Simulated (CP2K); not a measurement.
# GFN1-xTB run of SbN2H5O (SMILES [NH2][Sb]([NH2])[OH])

What is the vertical ionisation energy of SbN2H5O at GFN1-xTB? 

The results are computed with CP2K 2026.2.

4 further runs of the same task are left out: 2 that didn't finish, 2 set aside as unsound or not needed.

### 1 The molecule

The species is SbN2H5O (9 atoms), meant as a singlet with charge 0. As SMILES, `[NH2][Sb]([NH2])[OH]`. Geometry: a GFN2-xTB relaxation, a rough one for these elements and not checked as a minimum. This is one conformer, not always the lowest.

Bond lengths: N1–Sb2 2.008 Å, Sb2–N3 2.005 Å, Sb2–O4 2.012 Å, N1–H5 1.013 Å, N1–H6 1.012 Å, N3–H7 1.012 Å, N3–H8 1.014 Å, O4–H9 0.954 Å. Angles: N1–Sb2–N3 90.1°, N1–Sb2–O4 94.4°, N3–Sb2–O4 91.1°, Sb2–N1–H5 109.2°, Sb2–N1–H6 112.8°, Sb2–N3–H7 112.2°, Sb2–N3–H8 108.0°, Sb2–O4–H9 113.6°, H5–N1–H6 107.1°, H7–N3–H8 106.6°.

### 2 Energy and forces at GFN1-xTB

Contents of run.inp:

```
&GLOBAL
    PROJECT_NAME run
    RUN_TYPE ENERGY_FORCE
    PRINT_LEVEL MEDIUM
&END GLOBAL

&FORCE_EVAL
    METHOD QS
    &DFT
        &QS
            METHOD XTB
            EPS_DEFAULT 1.0E-10
            &XTB
                GFN_TYPE 1
                CHECK_ATOMIC_CHARGES F
            &END XTB
        &END QS
        &POISSON
            PERIODIC NONE
            POISSON_SOLVER ANALYTIC
        &END POISSON
        &SCF
            SCF_GUESS ATOMIC
            EPS_SCF 1.0E-06
            MAX_SCF 30
            &OT
                MINIMIZER DIIS
                PRECONDITIONER FULL_ALL
            &END OT
            &OUTER_SCF
                EPS_SCF 1.0E-06
                MAX_SCF 8
            &END OUTER_SCF
        &END SCF
        &PRINT
            &MOMENTS
                PERIODIC F
                REFERENCE COM
                MAX_MOMENT 1
            &END MOMENTS
            &MO_CUBES
                NLUMO 5
                NHOMO -1
                WRITE_CUBE F
            &END MO_CUBES
            &HIRSHFELD OFF
            &END HIRSHFELD
        &END PRINT
    &END DFT
    &SUBSYS
        &CELL
            ABC 19.5 19.5 19.5
            PERIODIC NONE
        &END CELL
        &COORD
            N      9.118930    10.792330     8.375160
            Sb    10.005980    10.259390    10.096000
            N     10.797400     8.653260     9.193700
            O      8.441960     9.171190    10.743390
            H      8.649380     9.986190     7.979390
            H      8.419820    11.512720     8.500370
            H     11.478810     8.183700     9.775990
            H     10.051020     7.987280     9.028200
            H      8.021190     9.531370    11.520610
        &END COORD
    &END SUBSYS
    &PRINT
        &FORCES ON
        &END FORCES
    &END PRINT
&END FORCE_EVAL
```

On the command line:

```bash
$ OMP_NUM_THREADS=1 cp2k.psmp run.inp > run.out
```

Standard output, cut to the lines that bear on the results:

```text
CP2K| version string:                                       CP2K version 2026.2
[...]
 GLOBAL| Method name                                                        CP2K
[...]
 GLOBAL| Run type                                                   ENERGY_FORCE
[...]
                             - Atoms:                                          9
[...]
                             - Spherical basis functions:                     31
[...]
 Number of electrons:                                                         26
[...]
     1 OT DIIS     0.15E+00    0.0     0.25271331       -15.8498438388 -1.58E+01
[...]
     3 OT DIIS     0.15E+00    0.0     0.00000073       -16.3463233334 -2.25E-10
  *** SCF run converged in     3 steps ***
[...]
 TB_DIPOLE| Moment [Debye]          0.36372663       1.42616568       2.02880655
 TB_DIPOLE| Derivative [a.u.]       0.00000000       0.00000000       0.00000000
[...]
 ENERGY| Total FORCE_EVAL ( QS ) energy [hartree]            -16.346323333420088
 FORCES| Atomic forces [hartree/bohr]
 FORCES|   Atom     x               y               z               |f|
 FORCES|      1 -1.00984988E-02  4.86081627E-03 -1.41155959E-02   1.80237971E-02
 FORCES|      2  5.33170381E-03  9.61642733E-03  1.52751473E-02   1.88210751E-02
 FORCES|      3  7.10640344E-03 -1.57353332E-02 -5.73976668E-03   1.81946861E-02
 FORCES|      4 -3.62871236E-03 -1.19505129E-03  2.91499905E-03   4.80550938E-03
 FORCES|      5  1.53121194E-03  2.46846644E-03  1.99189029E-03   3.52215325E-03
 FORCES|      6  1.90279559E-03 -2.13170004E-03 -5.00489019E-04   2.90090769E-03
 FORCES|      7 -1.57441587E-03  1.07625297E-03 -1.71287796E-03   2.56340724E-03
 FORCES|      8  1.96276182E-03  2.51992782E-03  9.33468436E-04   3.32773699E-03
 FORCES|      9 -2.53324953E-03 -1.47980633E-03  9.53224469E-04   3.08477176E-03
 FORCES| Sum     3.66026653E-16 -1.35091591E-16 -1.32923186E-16
 FORCES| Total atomic force                                       4.12181783E-16
[...]
```

It took 0.46 s on 1 thread of Arm Neoverse V2, shared host.

### 3 The doublet cation at the same level

Contents of job.inp:

```
&GLOBAL
  PROJECT job
  RUN_TYPE ENERGY_FORCE
  PRINT_LEVEL MEDIUM
&END GLOBAL

&FORCE_EVAL
  METHOD Quickstep
  &DFT
    CHARGE 1
    MULTIPLICITY 2
    LSD T
    &QS
      METHOD XTB
      EPS_DEFAULT 1.0E-10
      &XTB
        GFN_TYPE 1
        CHECK_ATOMIC_CHARGES F
      &END XTB
    &END QS
    ! cluster boundary conditions
    &POISSON
      PERIODIC NONE
      POISSON_SOLVER ANALYTIC
    &END POISSON
    ! SCF settings
    &SCF
      SCF_GUESS ATOMIC
      EPS_SCF 1.0E-06
      MAX_SCF 40
      &OT ON
        MINIMIZER CG
        PRECONDITIONER FULL_SINGLE_INVERSE
      &END OT
      &OUTER_SCF
        EPS_SCF 1.0E-06
        MAX_SCF 10
      &END OUTER_SCF
    &END SCF
    ! extra output
    &PRINT
      &MOMENTS
        PERIODIC F
        REFERENCE COM
        MAX_MOMENT 1
      &END MOMENTS
      &MO_CUBES
        NLUMO 5
        NHOMO -1
        WRITE_CUBE F
      &END MO_CUBES
      &HIRSHFELD OFF
      &END HIRSHFELD
    &END PRINT
  &END DFT
  ! atoms, cell and kinds
  &SUBSYS
    ! box in angstrom
    &CELL
      ABC [angstrom] 19.5 19.5 19.5
      PERIODIC NONE
    &END CELL
    &COORD
      N      9.118930    10.792330     8.375160
      Sb    10.005980    10.259390    10.096000
      N     10.797400     8.653260     9.193700
      O      8.441960     9.171190    10.743390
      H      8.649380     9.986190     7.979390
      H      8.419820    11.512720     8.500370
      H     11.478810     8.183700     9.775990
      H     10.051020     7.987280     9.028200
      H      8.021190     9.531370    11.520610
    &END COORD
  &END SUBSYS
  &PRINT
    &FORCES ON
    &END FORCES
  &END PRINT
&END FORCE_EVAL
```

On the command line:

```bash
$ OMP_NUM_THREADS=1 cp2k.psmp -i job.inp -o job.out
```

Standard output, cut to the lines that bear on the results:

```text
CP2K| version string:                                       CP2K version 2026.2
[...]
 GLOBAL| Method name                                                        CP2K
[...]
 GLOBAL| Run type                                                   ENERGY_FORCE
[...]
                             - Atoms:                                          9
[...]
                             - Spherical basis functions:                     31
[...]
 Number of electrons:                                                         13
[...]
     1 OT CG       0.80E-01    0.0     0.10328828       -15.3280447691 -1.53E+01
[...]
    30 OT CG       0.14E+00    0.0     0.00000080       -15.8148881522 -8.21E-11
  *** SCF run converged in    30 steps ***
[...]
 TB_DIPOLE| Moment [Debye]         -0.57936000      -0.22645570      -0.61213322
 TB_DIPOLE| Derivative [a.u.]       0.00000000       0.00000000       0.00000000
[...]
 ENERGY| Total FORCE_EVAL ( QS ) energy [hartree]            -15.814888152194648
 FORCES| Atomic forces [hartree/bohr]
 FORCES|   Atom     x               y               z               |f|
 FORCES|      1 -1.24581811E-02  7.21605757E-03 -1.06101536E-02   1.78844381E-02
 FORCES|      2 -4.60475603E-03 -1.25155666E-04  2.30095389E-02   2.34661101E-02
 FORCES|      3  3.68041143E-03 -1.33067994E-02  5.09163507E-03   1.47153351E-02
 FORCES|      4  1.89932994E-02  9.68854302E-03 -1.36314098E-02   2.53066912E-02
 FORCES|      5 -2.25670115E-03 -2.11707397E-04 -6.99620144E-04   2.37212741E-03
 FORCES|      6 -2.11085749E-04  2.98582342E-03 -3.80611699E-03   4.84213024E-03
 FORCES|      7  5.21423434E-03 -2.25836625E-03 -5.06477848E-03   7.61186173E-03
 FORCES|      8 -2.21885413E-04 -2.62053027E-03 -2.20247160E-04   2.63911365E-03
 FORCES|      9 -8.13533565E-03 -1.36786500E-03  5.93115218E-03   1.01603793E-02
 FORCES| Sum     7.28583860E-17  1.23599048E-17  3.38271078E-17
 FORCES| Total atomic force                                       8.12735189E-17
[...]
```

Run time: 0.74 s. Hardware: 1 thread of Arm Neoverse V2, shared host.

### 4 What came out

At GFN1-xTB:

```
                                                  quantity         value
                             singlet SbN2H5O: total energy  -16.34632 Eh
singlet SbN2H5O: dipole moment (from atomic charges alone)        2.51 D
                              singlet SbN2H5O: HOMO energy     -10.88 eV
                        singlet SbN2H5O: dispersion energy  -7.30 kJ/mol
                 singlet SbN2H5O: largest force on an atom    0.968 eV/Å
                              doublet cation: total energy  -15.81489 Eh
        doublet cation: HOMO energy (highest over α and β)     -18.03 eV
                         doublet cation: dispersion energy  -7.30 kJ/mol
                  doublet cation: largest force on an atom    1.301 eV/Å
        vertical ionisation energy (to the doublet cation)     14.461 eV
```

**Reading.** The vertical ionisation energy comes to 14.46 eV (333 kcal/mol). The largest force (singlet SbN2H5O) is 0.97 eV/Å: the shape isn't a stationary point for this species at this level. No empirical shift is applied, and without it xTB methods put this difference several eV too high. The dipole (singlet SbN2H5O) comes from point charges on the atoms alone, without atomic dipoles, so it is partial.
